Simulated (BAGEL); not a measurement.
# HF/3-21G (density fitting with qzvpp-jkfit) run of CH6BNSi (SMILES [BH3-][N+]#C[SiH3])

What is the vertical ionisation energy of CH6BNSi at HF/3-21G (density fitting with qzvpp-jkfit)? 

The calculation is run with BAGEL 1.2.2.

8 further runs of the same task are left out: 6 that didn't finish, 2 set aside as unsound or not needed. Runs told in other sessions of the task aren't counted.

## 1. The structure to begin with

The species is CH6BNSi (10 atoms), meant as a singlet with charge 0. As SMILES, `[BH3-][N+]#C[SiH3]`. The coordinates come from a GFN2-xTB relaxation.

Bond lengths: B1–N2 1.444 Å, N2–C3 1.155 Å, C3–Si4 1.855 Å, B1–H5 1.193 Å, B1–H6 1.193 Å, B1–H7 1.193 Å, Si4–H8 1.462 Å, Si4–H9 1.462 Å, Si4–H10 1.462 Å. Some angles: B1–N2–C3 179.9°, N2–C3–Si4 179.8°, N2–B1–H5 106.2°, N2–B1–H6 106.2°, N2–B1–H7 106.1°, C3–Si4–H8 106.6°, C3–Si4–H9 106.6°, C3–Si4–H10 106.7°, H5–B1–H6 112.6°, H5–B1–H7 112.6°.

## 2. The energy at HF/3-21G (density fitting with qzvpp-jkfit)

hf.json

```json
{ "bagel" : [

{
  "title" : "molecule",
  "basis" : "3-21g",
  "df_basis" : "qzvpp-jkfit",
  "angstrom" : "true",
  "geometry" : [
    { "atom" : "B", "xyz" : [   -0.706310,    1.669180,   -1.268240 ] },
    { "atom" : "N", "xyz" : [   -0.241880,    0.581220,   -0.439790 ] },
    { "atom" : "C", "xyz" : [    0.128380,   -0.290100,    0.222490 ] },
    { "atom" : "Si", "xyz" : [    0.715910,   -1.692480,    1.285710 ] },
    { "atom" : "H", "xyz" : [    0.236330,    2.028090,   -1.905970 ] },
    { "atom" : "H", "xyz" : [   -1.100640,    2.511410,   -0.520430 ] },
    { "atom" : "H", "xyz" : [   -1.576150,    1.218480,   -1.949770 ] },
    { "atom" : "H", "xyz" : [    0.126240,   -2.910660,    0.733800 ] },
    { "atom" : "H", "xyz" : [    0.243040,   -1.415840,    2.640720 ] },
    { "atom" : "H", "xyz" : [    2.175080,   -1.699290,    1.201500 ] }
  ]
},
{ "title" : "hf" },
{ "title" : "print", "file" : "orbitals.molden", "orbitals" : "true" }

]}
```

On the command line:

```bash
$ BAGEL_NUM_THREADS=1 BAGEL hf.json > hf.out
```

Log:

```text
* using 1 threads per process

  ===============================================================
  ===============================================================

  *** Geometry ***

  { "atom" : "B", "xyz" : [     -1.334732,      3.154293,     -2.396626 ] },
  { "atom" : "N", "xyz" : [     -0.457087,      1.098347,     -0.831083 ] },
  { "atom" : "C", "xyz" : [      0.242603,     -0.548210,      0.420445 ] },
  { "atom" : "Si", "xyz" : [      1.352874,     -3.198324,      2.429640 ] },
  { "atom" : "H", "xyz" : [      0.446599,      3.832535,     -3.601761 ] },
  { "atom" : "H", "xyz" : [     -2.079908,      4.745877,     -0.983470 ] },
  { "atom" : "H", "xyz" : [     -2.978492,      2.302593,     -3.684531 ] },
  { "atom" : "H", "xyz" : [      0.238559,     -5.500350,      1.386681 ] },
  { "atom" : "H", "xyz" : [      0.459279,     -2.675550,      4.990238 ] },
  { "atom" : "H", "xyz" : [      4.110306,     -3.211193,      2.270506 ] },

  Number of auxiliary basis functions:      463

  Since a DF basis is specified, we compute 2- and 3-index integrals:
    o Being stored without compression. Storage requirement is 0.010 GB

  Number of basis functions:       52
  Number of electrons      :       38

    * METHOD: MOLECULE                             0.16

  *** RHF ***

  === Nuclear Repulsion ===
   132.7748980707

      * DIIS with orbital gradients will be used.

  === RHF iteration (3-21g) ===
      0       -407.04639471          0.02193777           0.04
      1       -407.10301894          0.02033848           0.04
      2       -407.17124497          0.00214184           0.04
      3       -407.17297008          0.00038301           0.04
      4       -407.17302724          0.00009395           0.04
      5       -407.17303130          0.00001714           0.04
      6       -407.17303140          0.00000254           0.04
      7       -407.17303140          0.00000072           0.04
      8       -407.17303140          0.00000015           0.04
      9       -407.17303140          0.00000006           0.04
     10       -407.17303140          0.00000002           0.04
     11       -407.17303140          0.00000001           0.04
    * SCF iteration converged.

    * Permanent dipole moment:
           (   -0.980578,     2.312758,    -1.757787) a.u.

    * METHOD: HF                                   0.56

    * METHOD: PRINT                                0.01

  ===============================================================
```

Wall time 0.89 s (1 thread of Arm Neoverse V2, shared host); peak memory 0.082 GiB.

## 3. The doublet cation at the same level

calc.json

```json
{ "bagel" : [

{
  "title" : "molecule",
  "basis" : "3-21g",
  "df_basis" : "qzvpp-jkfit",
  "angstrom" : true,
  "geometry" : [
    { "atom" : "B", "xyz" : [      -0.706310,       1.669180,      -1.268240 ] },
    { "atom" : "N", "xyz" : [      -0.241880,       0.581220,      -0.439790 ] },
    { "atom" : "C", "xyz" : [       0.128380,      -0.290100,       0.222490 ] },
    { "atom" : "Si", "xyz" : [       0.715910,      -1.692480,       1.285710 ] },
    { "atom" : "H", "xyz" : [       0.236330,       2.028090,      -1.905970 ] },
    { "atom" : "H", "xyz" : [      -1.100640,       2.511410,      -0.520430 ] },
    { "atom" : "H", "xyz" : [      -1.576150,       1.218480,      -1.949770 ] },
    { "atom" : "H", "xyz" : [       0.126240,      -2.910660,       0.733800 ] },
    { "atom" : "H", "xyz" : [       0.243040,      -1.415840,       2.640720 ] },
    { "atom" : "H", "xyz" : [       2.175080,      -1.699290,       1.201500 ] }
  ]
},

{ "title" : "uhf", "charge" : 1, "nopen" : 1 },

{ "title" : "print", "file" : "orbitals.molden", "orbitals" : true }

]}
```

On the command line:

```bash
$ BAGEL_NUM_THREADS=1 BAGEL calc.json > calc.out
```

Log:

```text
* using 1 threads per process

  ===============================================================
  ===============================================================

  *** Geometry ***

  { "atom" : "B", "xyz" : [     -1.334732,      3.154293,     -2.396626 ] },
  { "atom" : "N", "xyz" : [     -0.457087,      1.098347,     -0.831083 ] },
  { "atom" : "C", "xyz" : [      0.242603,     -0.548210,      0.420445 ] },
  { "atom" : "Si", "xyz" : [      1.352874,     -3.198324,      2.429640 ] },
  { "atom" : "H", "xyz" : [      0.446599,      3.832535,     -3.601761 ] },
  { "atom" : "H", "xyz" : [     -2.079908,      4.745877,     -0.983470 ] },
  { "atom" : "H", "xyz" : [     -2.978492,      2.302593,     -3.684531 ] },
  { "atom" : "H", "xyz" : [      0.238559,     -5.500350,      1.386681 ] },
  { "atom" : "H", "xyz" : [      0.459279,     -2.675550,      4.990238 ] },
  { "atom" : "H", "xyz" : [      4.110306,     -3.211193,      2.270506 ] },

  Number of auxiliary basis functions:      463

  Since a DF basis is specified, we compute 2- and 3-index integrals:
    o Being stored without compression. Storage requirement is 0.010 GB

  Number of basis functions:       52
  Number of electrons      :       38

    * METHOD: MOLECULE                             0.16

  *** Open-shell HF ***

  === Nuclear Repulsion ===
   132.7748980707

      * DIIS with orbital gradients will be used.

  === UHF iteration (3-21g) ===
      0       -406.69467513          0.03669339           0.08
      1       -406.77805586          0.02862720           0.07
      2       -406.79519483          0.02566878           0.07
      3       -406.82370137          0.00243270           0.07
      4       -406.82592041          0.00120382           0.07
      5       -406.82651615          0.00050667           0.07
      6       -406.82666093          0.00015710           0.07
      7       -406.82668676          0.00012360           0.07
      8       -406.82672325          0.00010082           0.07
      9       -406.82675291          0.00009646           0.07
     10       -406.82676321          0.00009538           0.07
     11       -406.82676746          0.00009585           0.07
     12       -406.82665726          0.00008763           0.07
     13       -406.82650816          0.00008286           0.07
     14       -406.82651180          0.00007297           0.07
     15       -406.82647953          0.00006373           0.07
     16       -406.82655803          0.00004156           0.07
     17       -406.82660120          0.00002459           0.07
     18       -406.82664577          0.00001746           0.07
     19       -406.82666366          0.00001133           0.07
     20       -406.82667898          0.00000787           0.07
     21       -406.82668411          0.00000729           0.07
     22       -406.82669488          0.00000555           0.07
     23       -406.82670014          0.00000341           0.07
     24       -406.82670144          0.00000209           0.07
     25       -406.82670175          0.00000200           0.07
     26       -406.82670192          0.00000181           0.07
     27       -406.82670198          0.00000171           0.07
     28       -406.82670202          0.00000166           0.07
     29       -406.82670201          0.00000166           0.07
     30       -406.82670204          0.00000166           0.07
     31       -406.82670206          0.00000166           0.07
     32       -406.82670201          0.00000167           0.07
     33       -406.82670201          0.00000162           0.08
     34       -406.82670201          0.00000163           0.08
     35       -406.82670201          0.00000163           0.07
     36       -406.82670216          0.00000152           0.07
     37       -406.82670222          0.00000145           0.07
     38       -406.82670221          0.00000137           0.07
     39       -406.82670222          0.00000132           0.07
     40       -406.82670222          0.00000133           0.07
     41       -406.82670221          0.00000132           0.07
     42       -406.82670210          0.00000128           0.08
     43       -406.82670206          0.00000123           0.08
     44       -406.82670212          0.00000085           0.07
     45       -406.82670220          0.00000047           0.08
     46       -406.82670220          0.00000029           0.08
     47       -406.82670221          0.00000016           0.07
     48       -406.82670221          0.00000012           0.08
     49       -406.82670221          0.00000008           0.08
     50       -406.82670221          0.00000006           0.08
     51       -406.82670221          0.00000005           0.07
     52       -406.82670221          0.00000004           0.08
     53       -406.82670221          0.00000003           0.07
     54       -406.82670221          0.00000003           0.08
     55       -406.82670221          0.00000002           0.08
     56       -406.82670221          0.00000002           0.08
     57       -406.82670221          0.00000001           0.08
     58       -406.82670221          0.00000001           0.08
     59       -406.82670221          0.00000001           0.08
    * SCF iteration converged.

    * S^2 (UHF) is 0.7985

    * Permanent dipole moment:
           (    0.549536,    -0.509249,     0.284832) a.u.

    * METHOD: UHF                                  4.60

    * METHOD: PRINT                                0.01

  ===============================================================
```

Wall time 5.1 s (1 thread of Arm Neoverse V2, shared host); peak memory 0.082 GiB.

## 4. Summary of results

At HF/3-21G (density fitting with qzvpp-jkfit):

| quantity | value |
| --- | --- |
| singlet CH6BNSi: total energy | -407.17303 Eh |
| singlet CH6BNSi: dipole moment | 7.79 D |
| singlet CH6BNSi: HOMO energy | -10.64 eV |
| singlet CH6BNSi: LUMO energy | 2.44 eV |
| singlet CH6BNSi: HOMO–LUMO gap | 13.08 eV |
| doublet cation: total energy | -406.82670 Eh |
| doublet cation: ⟨S²⟩ | 0.798 |
| vertical ionisation energy (to the doublet cation) | 9.424 eV |

**Reading.** The vertical ionisation energy comes to 9.42 eV (217 kcal/mol). The negative HOMO energy of the first species, 10.64 eV, lies 1.22 eV above that difference.
